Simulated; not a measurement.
**C2H7BO: energies of removing a hydrogen from a Python script**

A script is to give energies of removing a hydrogen; the system is C2H7BO. SMILES: BC(C)O.

Program: the Python package of the program. Level of theory: PBE+D4/6-31G*. These are calculated values, not measurements.

### Step 1. Starting point

Bond lengths: B1–C2 1.529 Å, C2–C3 1.507 Å, C2–O4 1.362 Å, B1–H5 1.240 Å, B1–H6 1.209 Å, C2–H7 1.136 Å, C3–H8 1.059 Å, C3–H9 1.164 Å, C3–H10 1.133 Å, O4–H11 0.930 Å. Angles (14 of 16 angles, heavy atoms first): B1–C2–C3 109.7°, B1–C2–O4 111.8°, C3–C2–O4 109.5°, B1–C2–H7 108.2°, C3–C2–H7 109.0°, O4–C2–H7 108.5°, C2–B1–H5 120.6°, C2–B1–H6 125.2°, C2–C3–H8 114.2°, C2–C3–H9 112.4°, C2–C3–H10 111.2°, C2–O4–H11 112.8°, H5–B1–H6 114.2°, H8–C3–H9 106.6°.

Input file c2h7bo.xyz:

```xyz
11

B    -0.95680    1.08870   -0.32310
C     0.08970   -0.02030   -0.44030
C     0.60170   -0.38380    0.92990
O    -0.41510   -1.13040   -1.04580
H    -1.51220    1.54220   -1.33420
H    -1.31730    1.59950    0.71170
H     0.95360    0.37060   -1.06580
H    -0.14130   -0.75760    1.58610
H     1.10080    0.51850    1.47100
H     1.41550   -1.16960    0.86830
H     0.24690   -1.71470   -1.33720
```

### Step 2. Script

c2h7bo_bde.py

```python
"""X-H bond energies of C2H7BO without relaxation."""

import dft as az


def energy(molecule, charge=0, unpaired=0):
    calc = (
        molecule.calculation()
        .basis(gaussian="6-31G*")
        .functional("pbe", dispersion="d4")
    )
    if charge:
        calc = calc.charge(charge)
    if unpaired:
        calc = calc.spin("collinear", total=unpaired)
    report = calc.run(threads=1, backend="cpu").report
    if report["published_state_doubts"]:
        print("  doubts:", report["published_state_doubts"])
    return report["free_energy_ev"]

def without(molecule, index):
    rest = az.Crystal.molecule()
    for i, site in enumerate(molecule.cartesian_sites):
        if i != index:
            rest = rest.atom(site.symbol, site.position_ang)
    return rest


def main() -> None:
    system = az.Crystal.molecule_from_extxyz("c2h7bo.xyz")

    whole = energy(system, 0)
    hydrogen = energy(az.Crystal.molecule().atom("H", (0, 0, 0)), 0, 1)
    print(f"E(molecule) = {whole:.5f} eV, E(H) = {hydrogen:.5f} eV")
    for index in [5, 6, 9]:
        radical = energy(without(system, index), 0, 1)
        print(f"H{index}: homolysis {(radical + hydrogen - whole):.3f} eV")
        anion = energy(without(system, index), -1)
        print(f"H{index}: loss of a proton {(anion - whole):.3f} eV")


if __name__ == "__main__":
    main()
```

### Step 3. Launch

Started as:

```bash
> python c2h7bo_bde.py
```

Output:

```text
E(molecule) = -4903.19068 eV, E(H) = -13.53580 eV
H5: homolysis 4.649 eV
H5: loss of a proton 19.437 eV
H6: homolysis 3.848 eV
H6: loss of a proton 17.061 eV
H9: homolysis 4.787 eV
H9: loss of a proton 18.643 eV
```

Run time: 30 s. Hardware: 1 thread of Arm Neoverse N1, shared host; peak memory 0.19 GiB.

### Step 4. What the script built

Run 8 starts from these 10 atoms:

```xyz
10

B    -0.957    1.089   -0.323
C     0.090   -0.020   -0.440
C     0.602   -0.384    0.930
O    -0.415   -1.130   -1.046
H    -1.512    1.542   -1.334
H    -1.317    1.599    0.712
H     0.954    0.371   -1.066
H    -0.141   -0.758    1.586
H     1.101    0.518    1.471
H     0.247   -1.715   -1.337
```

### Step 5. What each run gave

One row for each of the 8 runs:

```
run             system  unpaired or total moment  energy (eV)  <S²>  SCF cycles  CPU time (s)
  1             C2H7BO                   not set   -4903.1907  0.00          18             3
  2                  H                         1     -13.5358  0.75           8          0.06
  3             C2H6BO                         1   -4885.0063  0.75          20           4.8
  4  C2H6BO, charge -1                   not set   -4883.7537  0.00          29           3.3
  5             C2H6BO                         1   -4885.8072  0.75          18           4.6
  6  C2H6BO, charge -1                   not set   -4886.1294  0.00          18           2.7
  7             C2H6BO                         1   -4884.8677  0.75          19           4.8
  8  C2H6BO, charge -1                   not set   -4884.5474  0.00          28           6.4
```

Totals carry meaning only in balanced differences at one level of theory.

### Step 6. Outcome

| quantity | value |
| --- | --- |
| weakest bond to hydrogen among those tried (homolysis) | H6 (counted from 0), 3.848 eV |
| easiest loss of a proton among those tried | H6, 17.061 eV |
| runs compared | 8 |

In words: The fragments aren't relaxed and zero-point energy is left out, so these aren't bond dissociation enthalpies. Losing a bare proton in the gas phase costs far more than homolysis, as charges must be parted. All 8 runs converged (8 to 29 cycles). What to keep in mind:
- The geometry is a force-field or estimated start, not a minimum of this method, and the basis set is short of its limit. All parts are taken at fixed geometry, without zero-point energy.
- Anions want diffuse functions, which this basis lacks.
